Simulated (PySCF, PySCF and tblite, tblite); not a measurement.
# C5H8F2: a scan of ring puckering, part 3 of 4

PySCF and tblite. Atoms count from 0. Earlier steps stand in the parts before.

### 16 Couplings, coordinate held at -34.7: B3LYP/pcJ-1+6-31G*

What the job is given:

```
{"job": {"kind": "j", "xc": "B3LYP", "basis": {"default": "6-31G*", "H": "pcJ-1", "F": "pcJ-1"}, "nuclei": ["H", "F"], "every": 2, "pop": false}, "charge": 0, "multiplicity": 1}
F     -2.128154    -1.505508     0.889278
C     -1.770441    -0.347186     0.274731
F     -2.540348     0.623403     0.832440
C     -0.298044    -0.056320     0.478591
C      0.723685    -0.914406    -0.274554
C      1.628898     0.321044    -0.186729
C      0.335450     1.125882    -0.337869
H     -2.059678    -0.432167    -0.785014
H     -0.084913     0.021872     1.541323
H      0.409879    -1.120732    -1.292398
H      1.057038    -1.835316     0.203365
H      2.391498     0.444395    -0.955464
H      2.073986     0.435374     0.795338
H     -0.028804     1.143859    -1.358488
H      0.284992     2.120858     0.100613
```

What it wrote:

```text
coarse grid: 12568 points
cycle   1  E = -394.9320252203  dE =  8.767e-01  |g| = 7.503e-01  |ddm| = 3.148e+00
cycle   2  E = -394.8333360951  dE =  9.869e-02  |g| = 1.110e+00  |ddm| = 1.101e+00
cycle   3  E = -395.0311379507  dE = -1.978e-01  |g| = 5.981e-02  |ddm| = 6.524e-01
cycle   4  E = -395.0316354794  dE = -4.975e-04  |g| = 3.735e-02  |ddm| = 8.059e-02
cycle   5  E = -395.0319529140  dE = -3.174e-04  |g| = 6.581e-03  |ddm| = 3.822e-02
cycle   6  E = -395.0319620773  dE = -9.163e-06  |g| = 1.603e-03  |ddm| = 6.871e-03
final grid: 122224 points
cycle   7  E = -395.0136881961  dE = -1.057e-04  |g| = 8.786e-03  |ddm| = 2.092e-02
cycle   8  E = -395.0136728264  dE =  1.537e-05  |g| = 1.257e-02  |ddm| = 1.589e-02
cycle   9  E = -395.0137039707  dE = -3.114e-05  |g| = 6.456e-04  |ddm| = 9.574e-03
cycle  10  E = -395.0137040171  dE = -4.638e-08  |g| = 3.737e-04  |ddm| = 6.790e-04
cycle  11  E = -395.0137040440  dE = -2.691e-08  |g| = 5.392e-05  |ddm| = 2.914e-04
cycle  12  E = -395.0137040447  dE = -6.335e-10  |g| = 1.457e-05  |ddm| = 6.090e-05
converged SCF energy = -395.0137040447

Indirect spin-spin couplings (Hz)
  i      j    bonds     total        FC       PSO       DSO        SD
  0 F    2 F    2    277.896    53.631   132.947    -0.567    91.885
  0 F    7 H    2     62.643    66.072     0.971    -0.813    -3.587
  0 F    8 H    3      7.406     7.195     0.369     0.108    -0.266
  0 F    9 H    4      0.494    -0.179     1.048    -0.169    -0.206
  0 F   11 H    5      1.379     1.517     0.986    -1.115    -0.009
  0 F   13 H    4     -2.000    -1.799     0.711    -1.027     0.114
  0 F   14 H    4     -1.097    -0.284     0.438    -1.269     0.018
  2 F    7 H    2     62.330    65.758     0.972    -0.817    -3.583
  2 F    8 H    3      7.118     7.006     0.278     0.132    -0.298
  2 F    9 H    4     -1.804    -1.568     0.685    -1.033     0.113
  2 F   10 H    4     -0.933    -0.123     0.449    -1.288     0.029
  2 F   11 H    5      0.992     1.115     0.999    -1.116    -0.006
  2 F   13 H    4      0.483    -0.163     1.001    -0.149    -0.206
  7 H    8 H    3      7.245     8.185     1.713    -2.653         -
  7 H    9 H    4      0.295    -0.211    -1.306     1.811         -
  7 H   10 H    4     -0.360    -0.079     0.567    -0.848         -
  7 H   11 H    5     -0.494    -0.239     0.585    -0.840         -
  7 H   13 H    4      0.316    -0.182    -1.286     1.784         -
  7 H   14 H    4     -0.348    -0.070     0.559    -0.837         -
  8 H    9 H    3     10.122    11.010     1.792    -2.679         -
  8 H   10 H    3      5.590     5.582     0.072    -0.064         -
  8 H   11 H    4     -0.470     0.183     1.345    -1.998         -
  8 H   12 H    4      0.623     0.080    -1.197     1.741         -
  8 H   13 H    3      8.558     9.414     1.748    -2.604         -
  8 H   14 H    3      4.963     4.938     0.037    -0.012         -
  9 H   10 H    2     -9.675    -9.264     1.822    -2.232         -
  9 H   11 H    3      6.126     6.182     0.251    -0.307         -
  9 H   12 H    3     11.102    12.038     1.894    -2.829         -
  9 H   13 H    4      0.591     0.061    -1.165     1.695         -
  9 H   14 H    4     -0.281     0.397     1.402    -2.080         -
 10 H   11 H    3     -0.328     0.170     1.020    -1.518         -
 10 H   12 H    3      5.632     5.699     0.268    -0.335         -
 10 H   13 H    4     -0.444     0.230     1.405    -2.079         -
 10 H   14 H    4      8.834     9.498     1.526    -2.189         -
 11 H   12 H    2     -9.692    -9.220     2.009    -2.481         -
 11 H   13 H    3      6.119     6.180     0.273    -0.334         -
 11 H   14 H    3     -0.358     0.156     1.049    -1.563         -
 12 H   13 H    3     11.258    12.197     1.896    -2.836         -
 12 H   14 H    3      5.721     5.784     0.267    -0.330         -
 13 H   14 H    2     -8.953    -8.502     1.862    -2.313         -
```

It took 25 s on 1 thread of Arm Neoverse V2, shared host; peak memory 0.87 GiB.

In short: HOMO -8.40 eV, LUMO 1.24 eV; dipole 2.51 D.

### 17 Couplings, coordinate held at -8: B3LYP/pcJ-1+6-31G*

What the job is given:

```
{"job": {"kind": "j", "xc": "B3LYP", "basis": {"default": "6-31G*", "H": "pcJ-1", "F": "pcJ-1"}, "nuclei": ["H", "F"], "every": 2, "pop": false}, "charge": 0, "multiplicity": 1}
F     -2.188182    -1.519549     0.546923
C     -1.731535    -0.336333     0.061752
F     -2.608006     0.607371     0.492014
C     -0.331237    -0.047156     0.561863
C      0.773879    -0.951485    -0.012155
C      1.555400     0.295923    -0.454294
C      0.355423     1.176384    -0.070556
H     -1.802899    -0.379159    -1.036803
H     -0.355976    -0.021627     1.652130
H      0.428814    -1.566764    -0.840725
H      1.270574    -1.590199     0.713286
H      1.836946     0.322471    -1.503873
H      2.438619     0.485744     0.150431
H     -0.188407     1.570004    -0.926996
H      0.566264     1.993155     0.614612
```

What it wrote:

```text
coarse grid: 12568 points
cycle   1  E = -394.9410300254  dE =  8.468e-01  |g| = 7.533e-01  |ddm| = 3.177e+00
cycle   2  E = -394.8456933929  dE =  9.534e-02  |g| = 1.104e+00  |ddm| = 1.093e+00
cycle   3  E = -395.0414580750  dE = -1.958e-01  |g| = 6.244e-02  |ddm| = 6.390e-01
cycle   4  E = -395.0420083984  dE = -5.503e-04  |g| = 3.792e-02  |ddm| = 8.326e-02
cycle   5  E = -395.0423348292  dE = -3.264e-04  |g| = 6.357e-03  |ddm| = 3.852e-02
cycle   6  E = -395.0423434280  dE = -8.599e-06  |g| = 1.546e-03  |ddm| = 6.604e-03
final grid: 122224 points
cycle   7  E = -395.0228339455  dE = -1.040e-04  |g| = 8.522e-03  |ddm| = 2.656e-02
cycle   8  E = -395.0228196324  dE =  1.431e-05  |g| = 1.208e-02  |ddm| = 1.569e-02
cycle   9  E = -395.0228492186  dE = -2.959e-05  |g| = 7.215e-04  |ddm| = 9.407e-03
cycle  10  E = -395.0228492811  dE = -6.254e-08  |g| = 3.644e-04  |ddm| = 7.018e-04
cycle  11  E = -395.0228493060  dE = -2.488e-08  |g| = 5.626e-05  |ddm| = 2.753e-04
cycle  12  E = -395.0228493067  dE = -6.792e-10  |g| = 1.574e-05  |ddm| = 6.017e-05
converged SCF energy = -395.0228493067

Indirect spin-spin couplings (Hz)
  i      j    bonds     total        FC       PSO       DSO        SD
  0 F    2 F    2    268.734    51.879   127.669    -0.558    89.743
  0 F    7 H    2     63.113    66.455     1.032    -0.786    -3.588
  0 F    8 H    3     11.128    10.918     0.406     0.121    -0.317
  0 F    9 H    4      1.120    -0.120     0.943     0.530    -0.233
  0 F   10 H    4     -0.153    -0.164     0.273    -0.149    -0.113
  0 F   11 H    5      0.786     0.841     0.952    -0.919    -0.087
  0 F   13 H    4     -2.304    -1.544     0.334    -1.130     0.036
  0 F   14 H    4      1.000     1.651     0.594    -1.308     0.062
  2 F    7 H    2     63.133    66.469     1.038    -0.788    -3.585
  2 F    8 H    3     11.227    11.022     0.399     0.126    -0.320
  2 F    9 H    4     -2.315    -1.552     0.333    -1.131     0.036
  2 F   10 H    4      0.987     1.638     0.595    -1.307     0.061
  2 F   11 H    5      0.789     0.845     0.952    -0.921    -0.087
  2 F   13 H    4      1.107    -0.131     0.946     0.525    -0.233
  2 F   14 H    4     -0.154    -0.166     0.275    -0.151    -0.113
  7 H    8 H    3      7.612     8.553     1.740    -2.681         -
  7 H    9 H    4      0.238    -0.298    -1.339     1.874         -
  7 H   10 H    4     -0.631    -0.216     0.901    -1.316         -
  7 H   12 H    5     -0.225     0.189     0.881    -1.295         -
  7 H   13 H    4      0.242    -0.295    -1.344     1.882         -
  7 H   14 H    4     -0.627    -0.213     0.900    -1.314         -
  8 H    9 H    3      7.308     8.027     1.492    -2.212         -
  8 H   10 H    3     10.761    10.574    -0.229     0.416         -
  8 H   11 H    4     -2.017    -1.280     1.456    -2.194         -
  8 H   12 H    4     -0.238    -0.049     0.285    -0.474         -
  8 H   13 H    3      7.299     8.019     1.492    -2.211         -
  8 H   14 H    3     10.755    10.568    -0.229     0.417         -
  9 H   10 H    2    -14.038   -13.661     1.789    -2.166         -
  9 H   11 H    3     11.896    11.768    -0.046     0.174         -
  9 H   12 H    3      8.434     9.214     1.597    -2.378         -
  9 H   14 H    4     -1.935    -1.176     1.508    -2.266         -
 10 H   11 H    3      3.797     4.462     1.391    -2.057         -
 10 H   12 H    3     11.586    11.482     0.024     0.080         -
 10 H   13 H    4     -1.936    -1.177     1.508    -2.267         -
 10 H   14 H    4      1.435     1.920     0.962    -1.448         -
 11 H   12 H    2    -13.350   -12.900     2.001    -2.451         -
 11 H   13 H    3     11.894    11.766    -0.046     0.175         -
 11 H   14 H    3      3.789     4.454     1.391    -2.056         -
 12 H   13 H    3      8.442     9.223     1.598    -2.379         -
 12 H   14 H    3     11.574    11.470     0.025     0.078         -
 13 H   14 H    2    -14.013   -13.635     1.790    -2.168         -
```

Wall time 24 s (1 thread of Arm Neoverse V2, shared host); peak memory 0.92 GiB.

In short: HOMO -8.49 eV, LUMO 1.16 eV; dipole 2.49 D.

### 18 Couplings, coordinate held at 22.3: B3LYP/pcJ-1+6-31G*

What the job is given:

```
{"job": {"kind": "j", "xc": "B3LYP", "basis": {"default": "6-31G*", "H": "pcJ-1", "F": "pcJ-1"}, "nuclei": ["H", "F"], "every": 2, "pop": false}, "charge": 0, "multiplicity": 1}
F     -2.147847    -1.525542     0.111495
C     -1.602210    -0.320146    -0.194516
F     -2.567514     0.600833     0.058400
C     -0.374401    -0.056652     0.651960
C      0.839552    -0.909235     0.246580
C      1.272558     0.234808    -0.681955
C      0.430691     1.178338     0.189123
H     -1.411905    -0.309898    -1.278110
H     -0.675346    -0.086683     1.701540
H      0.625791    -1.875726    -0.207411
H      1.525255    -1.043280     1.078010
H      0.880024     0.130543    -1.689708
H      2.339449     0.443041    -0.736352
H     -0.130975     1.963816    -0.313191
H      1.003961     1.606973     1.005648
```

What it wrote:

```text
coarse grid: 12568 points
cycle   1  E = -394.9405219683  dE =  8.641e-01  |g| = 7.496e-01  |ddm| = 3.149e+00
cycle   2  E = -394.8487478872  dE =  9.177e-02  |g| = 1.094e+00  |ddm| = 1.077e+00
cycle   3  E = -395.0397936770  dE = -1.910e-01  |g| = 6.305e-02  |ddm| = 6.236e-01
cycle   4  E = -395.0403284138  dE = -5.347e-04  |g| = 3.956e-02  |ddm| = 8.220e-02
cycle   5  E = -395.0406829482  dE = -3.545e-04  |g| = 5.794e-03  |ddm| = 3.958e-02
cycle   6  E = -395.0406900936  dE = -7.145e-06  |g| = 1.365e-03  |ddm| = 6.501e-03
final grid: 122224 points
cycle   7  E = -395.0211179673  dE = -1.086e-04  |g| = 8.739e-03  |ddm| = 2.626e-02
cycle   8  E = -395.0211026187  dE =  1.535e-05  |g| = 1.250e-02  |ddm| = 1.593e-02
cycle   9  E = -395.0211337500  dE = -3.113e-05  |g| = 7.449e-04  |ddm| = 9.682e-03
cycle  10  E = -395.0211338213  dE = -7.130e-08  |g| = 3.725e-04  |ddm| = 7.743e-04
cycle  11  E = -395.0211338479  dE = -2.662e-08  |g| = 5.815e-05  |ddm| = 2.934e-04
cycle  12  E = -395.0211338486  dE = -7.461e-10  |g| = 1.268e-05  |ddm| = 6.679e-05
converged SCF energy = -395.0211338486

Indirect spin-spin couplings (Hz)
  i      j    bonds     total        FC       PSO       DSO        SD
  0 F    2 F    2    265.981    52.943   124.443    -0.536    89.131
  0 F    7 H    2     63.084    66.434     0.934    -0.724    -3.561
  0 F    8 H    3     12.391    12.284     0.333     0.129    -0.356
  0 F    9 H    4      1.520     0.292     0.534     0.901    -0.207
  0 F   10 H    4      0.228     0.416     0.761    -0.818    -0.130
  0 F   11 H    5      1.184     0.993     0.752    -0.420    -0.142
  0 F   12 H    5     -0.488    -0.260     1.067    -1.235    -0.060
  0 F   13 H    4     -2.979    -1.968     0.315    -1.263    -0.063
  0 F   14 H    4      2.931     3.218     0.931    -1.380     0.162
  2 F    7 H    2     62.994    66.337     0.941    -0.725    -3.559
  2 F    8 H    3     12.306    12.222     0.310     0.138    -0.363
  2 F    9 H    4     -2.952    -1.938     0.313    -1.267    -0.060
  2 F   10 H    4      2.958     3.248     0.933    -1.382     0.159
  2 F   11 H    5      1.165     0.979     0.749    -0.422    -0.141
  2 F   12 H    5     -0.487    -0.258     1.066    -1.236    -0.059
  2 F   13 H    4      1.525     0.301     0.532     0.899    -0.207
  2 F   14 H    4      0.236     0.423     0.754    -0.812    -0.129
  7 H    8 H    3      8.533     9.484     1.735    -2.686         -
  7 H   10 H    4     -1.000    -0.481     1.112    -1.630         -
  7 H   11 H    5      0.745    -0.044    -2.101     2.890         -
  7 H   12 H    5     -0.443    -0.120     0.631    -0.954         -
  7 H   14 H    4     -0.984    -0.467     1.107    -1.624         -
  8 H    9 H    3      0.687     1.171     0.990    -1.474         -
  8 H   10 H    3      8.688     8.568    -0.122     0.242         -
  8 H   11 H    4     -1.779    -1.042     1.452    -2.190         -
  8 H   12 H    4      3.559     4.139     1.248    -1.828         -
  8 H   13 H    3      0.686     1.166     0.984    -1.464         -
  8 H   14 H    3      8.460     8.339    -0.122     0.243         -
  9 H   10 H    2    -12.426   -12.012     1.825    -2.239         -
  9 H   11 H    3      8.754     8.704     0.020     0.031         -
  9 H   12 H    3      0.866     1.415     1.135    -1.684         -
  9 H   13 H    4      5.759     6.378     1.330    -1.949         -
  9 H   14 H    4     -1.513    -0.791     1.453    -2.175         -
 10 H   11 H    3     11.177    12.052     1.782    -2.656         -
 10 H   12 H    3      9.191     9.159     0.121    -0.089         -
 10 H   13 H    4     -1.496    -0.773     1.453    -2.176         -
 11 H   12 H    2    -12.076   -11.665     1.931    -2.343         -
 11 H   13 H    3      8.798     8.745     0.018     0.035         -
 11 H   14 H    3     11.167    12.042     1.781    -2.656         -
 12 H   13 H    3      0.865     1.417     1.139    -1.691         -
 12 H   14 H    3      9.173     9.143     0.127    -0.096         -
 13 H   14 H    2    -12.319   -11.900     1.832    -2.252         -
```

Run time: 25 s. Hardware: 1 thread of Arm Neoverse V2, shared host; peak memory 0.92 GiB.

This run: HOMO -8.65 eV, LUMO 1.20 eV; dipole 2.52 D.

### 19 Couplings, coordinate held at -22.7: B3LYP/pcJ-1+6-31G*

What the job is given:

```
{"job": {"kind": "j", "xc": "B3LYP", "basis": {"default": "6-31G*", "H": "pcJ-1", "F": "pcJ-1"}, "nuclei": ["H", "F"], "every": 2, "pop": false}, "charge": 0, "multiplicity": 1}
F     -2.162301    -1.514164     0.747419
C     -1.765710    -0.343519     0.184002
F     -2.581649     0.613778     0.696289
C     -0.315155    -0.049200     0.503741
C      0.746108    -0.941376    -0.158849
C      1.619680     0.312253    -0.307446
C      0.336384     1.149468    -0.215855
H     -1.971539    -0.410466    -0.896427
H     -0.194756     0.004293     1.585956
H      0.407836    -1.319902    -1.120801
H      1.138704    -1.763234     0.435386
H      2.203551     0.402476    -1.220519
H      2.266978     0.462731     0.552178
H     -0.110611     1.321194    -1.192236
H      0.382131     2.087129     0.332852
```

What it wrote:

```text
coarse grid: 12568 points
cycle   1  E = -394.9406655515  dE =  8.605e-01  |g| = 7.530e-01  |ddm| = 3.154e+00
cycle   2  E = -394.8428532973  dE =  9.781e-02  |g| = 1.109e+00  |ddm| = 1.102e+00
cycle   3  E = -395.0409210311  dE = -1.981e-01  |g| = 6.119e-02  |ddm| = 6.495e-01
cycle   4  E = -395.0414467897  dE = -5.258e-04  |g| = 3.769e-02  |ddm| = 8.254e-02
cycle   5  E = -395.0417694351  dE = -3.226e-04  |g| = 6.484e-03  |ddm| = 3.854e-02
cycle   6  E = -395.0417783413  dE = -8.906e-06  |g| = 1.581e-03  |ddm| = 6.795e-03
final grid: 122224 points
cycle   7  E = -395.0230277739  dE = -1.055e-04  |g| = 8.554e-03  |ddm| = 2.301e-02
cycle   8  E = -395.0230135715  dE =  1.420e-05  |g| = 1.213e-02  |ddm| = 1.547e-02
cycle   9  E = -395.0230427806  dE = -2.921e-05  |g| = 6.741e-04  |ddm| = 9.277e-03
cycle  10  E = -395.0230428325  dE = -5.194e-08  |g| = 3.695e-04  |ddm| = 6.981e-04
cycle  11  E = -395.0230428588  dE = -2.631e-08  |g| = 5.396e-05  |ddm| = 2.834e-04
cycle  12  E = -395.0230428595  dE = -6.399e-10  |g| = 1.489e-05  |ddm| = 6.106e-05
converged SCF energy = -395.0230428595

Indirect spin-spin couplings (Hz)
  i      j    bonds     total        FC       PSO       DSO        SD
  0 F    2 F    2    275.720    52.416   132.530    -0.566    91.341
  0 F    7 H    2     62.773    66.199     0.977    -0.802    -3.600
  0 F    8 H    3      9.039     8.847     0.368     0.116    -0.292
  0 F    9 H    4      0.677    -0.261     1.026     0.126    -0.215
  0 F   11 H    5      0.990     1.083     1.003    -1.059    -0.036
  0 F   13 H    4     -2.053    -1.614     0.527    -1.064     0.098
  0 F   14 H    4     -0.328     0.460     0.468    -1.285     0.029
  2 F    7 H    2     62.653    66.067     0.986    -0.805    -3.595
  2 F    8 H    3      9.085     8.912     0.346     0.127    -0.300
  2 F    9 H    4     -2.031    -1.580     0.518    -1.069     0.100
  2 F   10 H    4     -0.319     0.471     0.469    -1.287     0.028
  2 F   11 H    5      0.955     1.047     1.005    -1.060    -0.036
  2 F   13 H    4      0.662    -0.262     1.018     0.121    -0.215
  7 H    8 H    3      7.286     8.225     1.727    -2.666         -
  7 H    9 H    4      0.278    -0.266    -1.378     1.921         -
  7 H   10 H    4     -0.464    -0.124     0.722    -1.061         -
  7 H   11 H    5     -0.318    -0.151     0.324    -0.490         -
  7 H   13 H    4      0.284    -0.260    -1.378     1.921         -
  7 H   14 H    4     -0.460    -0.122     0.717    -1.055         -
  8 H    9 H    3      9.782    10.607     1.687    -2.513         -
  8 H   10 H    3      8.173     8.066    -0.100     0.207         -
  8 H   11 H    4     -1.670    -0.973     1.402    -2.098         -
  8 H   13 H    3      9.549    10.369     1.680    -2.501         -
  8 H   14 H    3      8.010     7.901    -0.103     0.212         -
  9 H   10 H    2    -11.819   -11.421     1.815    -2.213         -
  9 H   11 H    3      9.016     8.973     0.093    -0.051         -
  9 H   12 H    3     10.953    11.832     1.790    -2.670         -
  9 H   14 H    4     -1.549    -0.830     1.459    -2.178         -
 10 H   11 H    3      0.637     1.200     1.174    -1.736         -
 10 H   12 H    3      8.518     8.495     0.137    -0.114         -
 10 H   13 H    4     -1.559    -0.840     1.460    -2.178         -
 10 H   14 H    4      5.083     5.693     1.338    -1.948         -
 11 H   12 H    2    -11.570   -11.103     2.020    -2.487         -
 11 H   13 H    3      9.016     8.974     0.096    -0.054         -
 11 H   14 H    3      0.633     1.197     1.176    -1.740         -
 12 H   13 H    3     10.953    11.833     1.791    -2.671         -
 12 H   14 H    3      8.532     8.509     0.137    -0.114         -
 13 H   14 H    2    -11.687   -11.281     1.823    -2.228         -
```

Wall time 25 s (1 thread of Arm Neoverse V2, shared host); peak memory 0.91 GiB.

This run: HOMO -8.49 eV, LUMO 1.28 eV; dipole 2.49 D.

(Continued in part 4 of 4.)
